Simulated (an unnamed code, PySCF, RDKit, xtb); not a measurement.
# WN2H3OF: ranking a sample of isomers, part 2 of 2

Which of a sample of isomers of WN2H3OF is the most stable in the gas at 298.15 K, and what are its properties? The sample is small against all isomers, and the most stable one of this formula need not be in it. One structure proposed beforehand is put among the starts (marked given), to see whether the search confirms or beats it.

xtb, the unnamed code and PySCF; isolated molecules.

**12. The ranking**

Energies in kcal/mol from c366; G adds the thermal terms to the CCSD(T)/def2-SVP energy. The columns left of the relaxed level are at the tight-binding geometries.

```csv
label,SMILES,spin,r2SCAN-D4/def2-SVP,PBE0-D4/def2-SVP,HF/def2-SVP,MP2/def2-SVP,CCSD(T)/def2-SVP,G,share at equilibrium,T1
c366,[NH]=[W](=[NH])([OH])[F],singlet,0.0,0.0,0.0,0.0,0.0,0.0,100.0 %,0.020
c648,[NH]=[W](=[NH])([OH])[F],triplet,64.1,60.0,30.4,96.0,63.3,60.7,< 0.1 %,0.037
```

Lowest found: c366, `[NH]=[W](=[NH])([OH])[F]`, a singlet of point group C1. Bond lengths: F1–W5 1.883 Å, N2–W5 1.742 Å, N3–W5 1.746 Å, O4–W5 1.896 Å, N2–H6 1.014 Å, N3–H7 1.015 Å, O4–H8 0.963 Å. Angles: F1–W5–N2 108.6°, F1–W5–N3 108.3°, F1–W5–O4 115.0°, N2–W5–N3 110.2°, N2–W5–O4 107.1°, N3–W5–O4 107.6°, W5–N2–H6 159.5°, W5–N3–H7 154.7°, W5–O4–H8 123.5°.

```xyz
8

F     1.1780   -0.2153    1.9656
N    -1.0489    1.1582    0.6143
N     1.1800    0.2626   -0.9387
O    -0.8235   -1.6883   -0.0307
W     0.1292   -0.1083    0.4051
H    -1.5553    2.0204    0.4490
H     1.5283    0.8363   -1.7001
H    -0.5878   -2.2655   -0.7645
```

**13. Density, orbitals and dipole (PBE0/def2-TZVPD)**

input.yaml reads:

```yaml
crystal:
  periodic: [false, false, false]
  atoms:
    - symbol: F
      position_ang: [1.177964, -0.215280, 1.965581]
    - symbol: N
      position_ang: [-1.048870, 1.158155, 0.614321]
    - symbol: N
      position_ang: [1.179966, 0.262594, -0.938659]
    - symbol: O
      position_ang: [-0.823452, -1.688338, -0.030680]
    - symbol: W
      position_ang: [0.129173, -0.108347, 0.405061]
    - symbol: H
      position_ang: [-1.555333, 2.020431, 0.449026]
    - symbol: H
      position_ang: [1.528327, 0.836287, -1.700111]
    - symbol: H
      position_ang: [-0.587784, -2.265501, -0.764539]
basis:
  gaussian: {orbitals: def2-TZVPD}
magnetization: {spin_polarized: false}
hamiltonian: {xc: {name: PBE0}}
output: {forces: true, orbitals: {seedname: orbitals}}
```

Command:

```bash
dft run input.yaml --threads 2 --pin off --max-ram 5220MiB --events-out events.jsonl --progress --plain --runs-dir runs
```

The log of the run (excerpt; [...] marks lines left out):

```text
Warning: RAYON_NUM_THREADS=2 ignored (pool sized by the plan → 2); use --threads N
Functional definition: PBE0
  name "PBE0"
[...]
1308 factors; their error is unknown
[...]
mean field -9617.51307418 eV, -353.4370864915 hartree, gradient 6.3e-5 eV, S^2 0.000000; 0 other end points of the search recorded, 0 dependent functions left out
[...]
reference -9617.51312840 eV, -353.4370884842 hartree; 24, 24 occupied and 200, 200 virtual orbitals, 1308 factors
Total energy: -9617.51312840 eV, -353.4370884842 hartree
Atom 0 at     1.177964    -0.215280     1.965581 Å, force    -0.096854    -0.048074    -0.114243 eV/Å
Atom 1 at    -1.048870     1.158155     0.614321 Å, force    -0.208960     0.187951     0.072296 eV/Å
Atom 2 at     1.179966     0.262594    -0.938659 Å, force     0.177301     0.078635    -0.150951 eV/Å
Atom 3 at    -0.823452    -1.688338    -0.030680 Å, force    -0.006618    -0.129779    -0.014080 eV/Å
Atom 4 at     0.129173    -0.108347     0.405061 Å, force     0.080193     0.141203    -0.173039 eV/Å
Atom 5 at    -1.555333     2.020431     0.449026 Å, force     0.173191    -0.239649     0.016907 eV/Å
Atom 6 at     1.528327     0.836287    -1.700111 Å, force    -0.135753    -0.144852     0.227638 eV/Å
Atom 7 at    -0.587784    -2.265501    -0.764539 Å, force     0.017501     0.154564     0.135473 eV/Å
Dipole moment:    -0.066123     0.044684    -0.532906 e Å
```

It took 8.1 s on 2 threads of Arm Neoverse V2, shared host; peak memory 0.59 GiB.

**14. Frequencies after a tight-binding relaxation (GFN2-xTB)**

start.xyz reads:

```xyz
8
c366
F      1.177964    -0.215280     1.965581
N     -1.048870     1.158155     0.614321
N      1.179966     0.262594    -0.938659
O     -0.823452    -1.688338    -0.030680
W      0.129173    -0.108347     0.405061
H     -1.555333     2.020431     0.449026
H      1.528327     0.836287    -1.700111
H     -0.587784    -2.265501    -0.764539
```

Command:

```bash
xtb start.xyz --gfn 2 --ohess tight
```

The log of the run (excerpt; [...] marks lines left out):

```text
* xtb version 6.7.1
[...]
          :  # basis functions                  29          :
[...]
          :  # electrons                        32          :
[...]
          :  Hamiltonian                  GFN2-xTB          :
[...]
          :  net charge                          0          :
          :  unpaired electrons                  0          :
[...]
   *** convergence criteria satisfied after 25 iterations ***
[...]
   *** GEOMETRY OPTIMIZATION CONVERGED AFTER 21 ITERATIONS ***
[...]
   *** convergence criteria satisfied after 4 iterations ***
[...]
         ::                     SUMMARY                     ::
         :::::::::::::::::::::::::::::::::::::::::::::::::::::
         :: total energy             -18.659263584385 Eh    ::
         :: gradient norm              0.000268815964 Eh/a0 ::
         :: HOMO-LUMO gap              2.524817239598 eV    ::
         ::.................................................::
         :: SCC energy               -18.765927447118 Eh    ::
         :: -> isotropic ES           -0.007856434949 Eh    ::
         :: -> anisotropic ES          0.008025651925 Eh    ::
         :: -> anisotropic XC          0.007078786736 Eh    ::
         :: -> dispersion             -0.004627763841 Eh    ::
         :: repulsion energy           0.106663862733 Eh    ::
         :: add. restraining           0.000000000000 Eh    ::
         :: total charge              -0.000000000000 e     ::
         :::::::::::::::::::::::::::::::::::::::::::::::::::::
[...]
        16        2.0000           -0.3499849              -9.5236 (HOMO)
        17                         -0.2571989              -6.9987 (LUMO)
[...]
     #   Z          covCN         q      C6AA      α(0)
     1   9          0.756    -0.312    12.462     4.169
     2   7          1.743    -0.491    34.000     8.630
     3   7          1.743    -0.491    33.999     8.630
     4   8          1.631    -0.447    21.799     6.302
     5  74          3.350     1.018   397.460    43.971
     6   1          0.860     0.195     1.133     1.667
     7   1          0.860     0.195     1.132     1.667
     8   1          0.805     0.332     0.632     1.249
[...]
          | TOTAL ENERGY              -18.659263584729 Eh   |
          | TOTAL ENTHALPY            -18.612117034434 Eh   |
          | TOTAL FREE ENERGY         -18.653367058493 Eh   |
          | GRADIENT NORM               0.000268555739 Eh/α |
[...]
```

**15. Electronic excitations (TD-CAM-B3LYP/def2-SVPD)**

An in-house driver calls PySCF's response routines at TD-CAM-B3LYP/def2-SVPD; it has no typed input.

The log of the run:

```text
coarse grid: 37072 points
cycle   1  E = -353.0009865862  dE = -1.255e+01  |g| = 1.177e+00  |ddm| = 7.853e+00
cycle   2  E = -352.5727808266  dE =  4.282e-01  |g| = 1.925e+00  |ddm| = 2.850e+00
cycle   3  E = -353.2340252218  dE = -6.612e-01  |g| = 3.390e-01  |ddm| = 1.829e+00
cycle   4  E = -353.2589743783  dE = -2.495e-02  |g| = 9.707e-02  |ddm| = 3.990e-01
cycle   5  E = -353.2605044174  dE = -1.530e-03  |g| = 4.508e-02  |ddm| = 1.105e-01
cycle   6  E = -353.2609258303  dE = -4.214e-04  |g| = 3.875e-03  |ddm| = 4.708e-02
cycle   7  E = -353.2609291174  dE = -3.287e-06  |g| = 2.477e-03  |ddm| = 6.449e-03
final grid: 76504 points
cycle   8  E = -353.2610484918  dE =  1.283e-06  |g| = 3.857e-03  |ddm| = 5.674e-03
cycle   9  E = -353.2610428382  dE =  5.654e-06  |g| = 6.687e-03  |ddm| = 7.727e-03
cycle  10  E = -353.2610511677  dE = -8.329e-06  |g| = 6.754e-04  |ddm| = 5.169e-03
cycle  11  E = -353.2610512606  dE = -9.291e-08  |g| = 8.080e-05  |ddm| = 6.118e-04
cycle  12  E = -353.2610512631  dE = -2.537e-09  |g| = 4.867e-05  |ddm| = 1.579e-04
cycle  13  E = -353.2610512639  dE = -7.686e-10  |g| = 3.950e-05  |ddm| = 1.242e-04
cycle  14  E = -353.2610512643  dE = -3.701e-10  |g| = 4.740e-06  |ddm| = 4.302e-05
converged SCF energy = -353.2610512643

Static polarisability (au): isotropic 59.261, principal 50.191 58.671 68.923

Singlet excitations
state   eV       nm        f      main configurations
  1   5.0189    247.0   0.00544   H->L 0.53, H->L+1 0.16, H->L+2 0.13
  2   5.2058    238.2   0.00785   H->L+1 0.46, H->L 0.26, H-1->L+1 0.13
  3   5.3280    232.7   0.00867   H-1->L 0.76, H->L+1 0.10
  4   5.8435    212.2   0.00067   H-2->L 0.85
  5   5.8876    210.6   0.00190   H->L+3 0.34, H-1->L+1 0.24, H->L+2 0.16
  6   6.0665    204.4   0.00008   H->L+4 0.38, H-3->L+1 0.10
  7   6.2554    198.2   0.00158   H-3->L 0.47, H-3->L+1 0.16, H-2->L+1 0.13
  8   6.4281    192.9   0.02665   H-1->L+3 0.34, H-1->L+2 0.28, H->L+2 0.12

Triplet excitations (Tamm-Dancoff, eV): 4.4440 4.7407 4.8831
```

The roots found:

```
excited state  energy (eV)  strength
            1        5.019    0.0054
            2        5.206    0.0078
            3        5.328    0.0087
            4        5.843    0.0007
            5        5.888    0.0019
            6        6.066    0.0001
            7        6.255    0.0016
            8        6.428    0.0267
```

**16. The cation at the same geometry (PBE0/def2-TZVPD)**

input.yaml reads:

```yaml
crystal:
  periodic: [false, false, false]
  atoms:
    - {symbol: F, position_ang: [1.177964, -0.215280, 1.965581]}
    - {symbol: "N", position_ang: [-1.048870, 1.158155, 0.614321]}
    - {symbol: N, position_ang: [1.179966, 0.262594, -0.938659]}
    - {symbol: O, position_ang: [-0.823452, -1.688338, -0.030680]}
    - {symbol: W, position_ang: [0.129173, -0.108347, 0.405061]}
    - {symbol: H, position_ang: [-1.555333, 2.020431, 0.449026]}
    - {symbol: H, position_ang: [1.528327, 0.836287, -1.700111]}
    - {symbol: H, position_ang: [-0.587784, -2.265501, -0.764539]}
basis:
  gaussian:
    orbitals: def2-TZVPD
total_charge: 1
magnetization:
  spin_polarized: true
  initial_magnetization: 1
hamiltonian:
  xc: {name: PBE0}
```

Command:

```bash
dft run input.yaml --threads 2 --pin off --max-ram 5220MiB --events-out events.jsonl --progress --plain --runs-dir runs
```

The log of the run:

```text
Warning: RAYON_NUM_THREADS=2 ignored (pool sized by the plan → 2); use --threads N
[... 2 set-up lines as earlier in the session ...]
  parameter a = 0.25
  parameter kappa = 0.804
  parameter beta = 0.06672455060314922
  exchange = (1 - a)*pbe_x(kappa = kappa, mu = beta*pi^2/3) + a*exact_x
  correlation = pbe_c(beta = beta)
1308 factors; their error is unknown
mean field evaluation 1: about -9585.0557 eV, gradient 8.4e1 eV
mean field evaluation 2: about -9474.4129 eV, gradient 1.9e2 eV
mean field evaluation 4: about -9606.8954 eV, gradient 1.4e1 eV
mean field evaluation 8: about -9607.6153 eV, gradient 2.9e-1 eV
mean field evaluation 16: about -9607.6507 eV, gradient 3.4e-2 eV
mean field evaluation 32: about -9607.6509 eV, gradient 6.1e-5 eV
mean field -9607.65094225 eV, -353.0746598280 hartree, gradient 1.5e-5 eV, S^2 0.804501; 6 other end points of the search recorded, 0 dependent functions left out
reference -9607.65098865 eV, -353.0746615331 hartree; 24, 23 occupied and 200, 201 virtual orbitals, 1308 factors
Total energy: -9607.65098865 eV, -353.0746615331 hartree
```

Run time: 39 s. Hardware: 2 threads of Arm Neoverse V2, shared host; peak memory 1 GiB.

Difference from the parent: 9.86 eV.

**17. The anion at the same geometry (PBE0/def2-TZVPD)**

input.yaml reads:

```yaml
crystal:
  periodic: [false, false, false]
  atoms:
    - {symbol: F, position_ang: [1.177964, -0.215280, 1.965581]}
    - {symbol: N, position_ang: [-1.048870, 1.158155, 0.614321]}
    - {symbol: "N", position_ang: [1.179966, 0.262594, -0.938659]}
    - {symbol: O, position_ang: [-0.823452, -1.688338, -0.030680]}
    - {symbol: W, position_ang: [0.129173, -0.108347, 0.405061]}
    - {symbol: H, position_ang: [-1.555333, 2.020431, 0.449026]}
    - {symbol: H, position_ang: [1.528327, 0.836287, -1.700111]}
    - {symbol: H, position_ang: [-0.587784, -2.265501, -0.764539]}
basis:
  gaussian:
    orbitals: def2-TZVPD
total_charge: -1
magnetization:
  spin_polarized: true
  initial_magnetization: 1
hamiltonian:
  xc: pbe0
scf:
  lower_state_search: "off"
```

Command:

```bash
dft run input.yaml --threads 2 --pin off --max-ram 5220MiB --events-out events.jsonl --progress --plain --runs-dir runs
```

The log of the run (excerpt; [...] marks lines left out):

```text
Warning: RAYON_NUM_THREADS=2 ignored (pool sized by the plan → 2); use --threads N
[... 2 set-up lines as earlier in the session ...]
[...]
1308 factors; their error is unknown
[...]
mean field -9617.00600533 eV, -353.4184520552 hartree, gradient 2.8e-6 eV, S^2 0.753207; 0 other end points of the search recorded, 0 dependent functions left out
reference -9617.00605567 eV, -353.4184539050 hartree; 25, 24 occupied and 199, 200 virtual orbitals, 1308 factors
Total energy: -9617.00605567 eV, -353.4184539050 hartree
Checks for a lower state left out: stability, starts, cluster_reference, orbital_swaps, neighbouring_geometries, increment
```

Run time: 12 s. Hardware: 2 threads of Arm Neoverse V2, shared host; peak memory 0.71 GiB.

Parent less the species with the added electron: -0.51 eV. In this basis the extra electron isn't bound at this geometry, so the number hangs on the basis; a diffuse state bound by the dipole can't be described by it.

**18. The triplet at the same geometry (PBE0/def2-TZVPD)**

input.yaml reads:

```yaml
crystal:
  periodic: [false, false, false]
  atoms:
    - symbol: F
      position_ang: [1.177964, -0.215280, 1.965581]
    - symbol: N
      position_ang: [-1.048870, 1.158155, 0.614321]
    - symbol: "N"
      position_ang: [1.179966, 0.262594, -0.938659]
    - symbol: O
      position_ang: [-0.823452, -1.688338, -0.030680]
    - symbol: W
      position_ang: [0.129173, -0.108347, 0.405061]
    - symbol: H
      position_ang: [-1.555333, 2.020431, 0.449026]
    - symbol: H
      position_ang: [1.528327, 0.836287, -1.700111]
    - symbol: H
      position_ang: [-0.587784, -2.265501, -0.764539]
basis:
  gaussian:
    orbitals: def2-TZVPD
magnetization:
  spin_polarized: true
  initial_magnetization: 2
hamiltonian:
  xc: {name: PBE0}
```

Command:

```bash
dft run input.yaml --threads 2 --pin off --max-ram 5220MiB --events-out events.jsonl --progress --plain --runs-dir runs
```

The log of the run (excerpt; [...] marks lines left out):

```text
Warning: RAYON_NUM_THREADS=2 ignored (pool sized by the plan → 2); use --threads N
[... 7 set-up lines as earlier in the session ...]
1308 factors; their error is unknown
mean field evaluation 1: about -9599.0521 eV, gradient 6.4e1 eV
mean field evaluation 2: about -9553.0746 eV, gradient 1.3e2 eV
mean field evaluation 4: about -9612.9016 eV, gradient 7.1e0 eV
mean field evaluation 8: about -9613.1237 eV, gradient 2.5e-1 eV
mean field evaluation 16: about -9613.1648 eV, gradient 4.2e-2 eV
mean field evaluation 32: about -9613.1649 eV, gradient 3.7e-4 eV
mean field evaluation 64: about -9612.6055 eV, gradient 5.1e0 eV
mean field -9613.16489237 eV, -353.2772937573 hartree, gradient 1.3e-5 eV, S^2 2.017671; 6 other end points of the search recorded, 0 dependent functions left out
reference -9613.16495976 eV, -353.2772962339 hartree; 25, 23 occupied and 199, 201 virtual orbitals, 1308 factors
Total energy: -9613.16495976 eV, -353.2772962339 hartree
```

Wall time 46 s (2 threads of Arm Neoverse V2, shared host); peak memory 1 GiB.

It lies 4.35 eV above the singlet.

**19. Results**

This closing draws on all 2 parts.

| quantity | value |
| --- | --- |
| lowest structure found | [NH]=[W](=[NH])([OH])[F], singlet, C1 |
| next finalist | [NH]=[W](=[NH])([OH])[F], triplet, 60.7 kcal/mol higher in G |
| share at equilibrium, among the finalists | 100.0 % |
| funnel | 10 starts, 2 minima at GFN2-xTB from these starts, 2 screening runs, 2 relaxed, 2 ranked |
| harmonic wavenumbers, lowest and highest (PBE0-D4/def2-SVP) | 183 and 3921 cm⁻¹ |
| rotational constants, same geometry | 0.1228, 0.1057, 0.1017 cm⁻¹ |
| dipole moment (PBE0/def2-TZVPD) | 2.59 D |
| HOMO energy (PBE0/def2-TZVPD) | -7.91 eV |
| LUMO energy (PBE0/def2-TZVPD) | -1.17 eV |
| HOMO–LUMO gap (PBE0/def2-TZVPD) | 6.73 eV |
| lowest excitation (TD-CAM-B3LYP/def2-SVPD) | 5.02 eV (f = 0.005) |
| strongest of the states computed, same level | 6.43 eV (f = 0.027) |
| lowest triplet excitation, same level, Tamm-Dancoff | 4.44 eV |
| vertical ionisation energy | 9.86 eV |
| vertical electron affinity | -0.51 eV (unbound: the value depends on the basis) |
| vertical triplet less singlet | +4.35 eV |

`[NH]=[W](=[NH])([OH])[F]` comes out lowest. Among the finalists first place is clear (60.7 kcal/mol); structures outside the list aren't covered. All structures in one piece share one bonding pattern, so no isomers were compared. Spin-orbit coupling, which matters for elements this heavy, is left out. The structure proposed beforehand is the winner, but it had no rival of another bonding pattern. Lowest found is not proven lowest: the search is finite, and each finalist counts with one conformer. Only 1 drawn pattern was tried, so whole families of isomers are missing, and the result ranks this sample alone.
